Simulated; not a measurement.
# SiSe2: the cost of one run

Method: DFT PBE, scalar-relativistic, plane waves, PAW.

### Step 1. Starting point

The structure is cubic, space group F-43m (No. 216). The conventional cell has a = 6.816 Å, b = 6.816 Å, c = 6.816 Å, α = 90.00°, β = 90.00°, γ = 90.00°. Around Si (site symmetry -43m) lie 4 Se at 2.95 Å. Around Se (site symmetry -43m) lie 4 Se at 2.95 Å. Se (site symmetry -43m) is surrounded by 4 Si at 2.95 Å and 4 Se at 2.95 Å.

Coordinates:

```
CELL_PARAMETERS angstrom
0.00000 3.40804 3.40804
3.40804 0.00000 3.40804
3.40804 3.40804 0.00000
ATOMIC_POSITIONS crystal
Si 0.25000 0.25000 0.25000
Se 0.75000 0.75000 0.75000
Se 0.00000 0.00000 0.00000
```

The cell is invented: random cell by space group and Wyckoff sites (F-43m, No. 216). The dimensions are guesses.

### Step 2. The guess as it stands, on a coarse mesh

File input.yaml:

```yaml
crystal:
  lattice:
    - [0.0, 3.40804326, 3.40804326]
    - [3.40804326, 0.0, 3.40804326]
    - [3.40804326, 3.40804326, 0.0]
  atoms:
    - { symbol: Si, position: [0.25, 0.25, 0.25] }
    - { symbol: Se, position: [0.75, 0.75, 0.75] }
    - { symbol: Se, position: [0.0, 0.0, 0.0] }
basis:
  ecutwfc: 420
kpoints:
  mp_grid: { grid: [4, 4, 4] }
hamiltonian:
  xc: pbe
scf:
  occupations: { method: gaussian, width: 0.1 }
  lower_state_search: "off"
output:
  forces: true
  stress: true
  eigenvalues: true
```

Started as:

```bash
dft run input.yaml --threads 1 --pin off --max-ram 2560MiB --backend cpu --events-out ev --progress --plain --runs-dir out
```

**Question.** How long does this run take on 1 thread of Intel Xeon Platinum 8375C at 2.90GHz (Ice Lake), shared host, and how much memory does it need?

About 1.3 s, with a peak of 0.39 GiB.
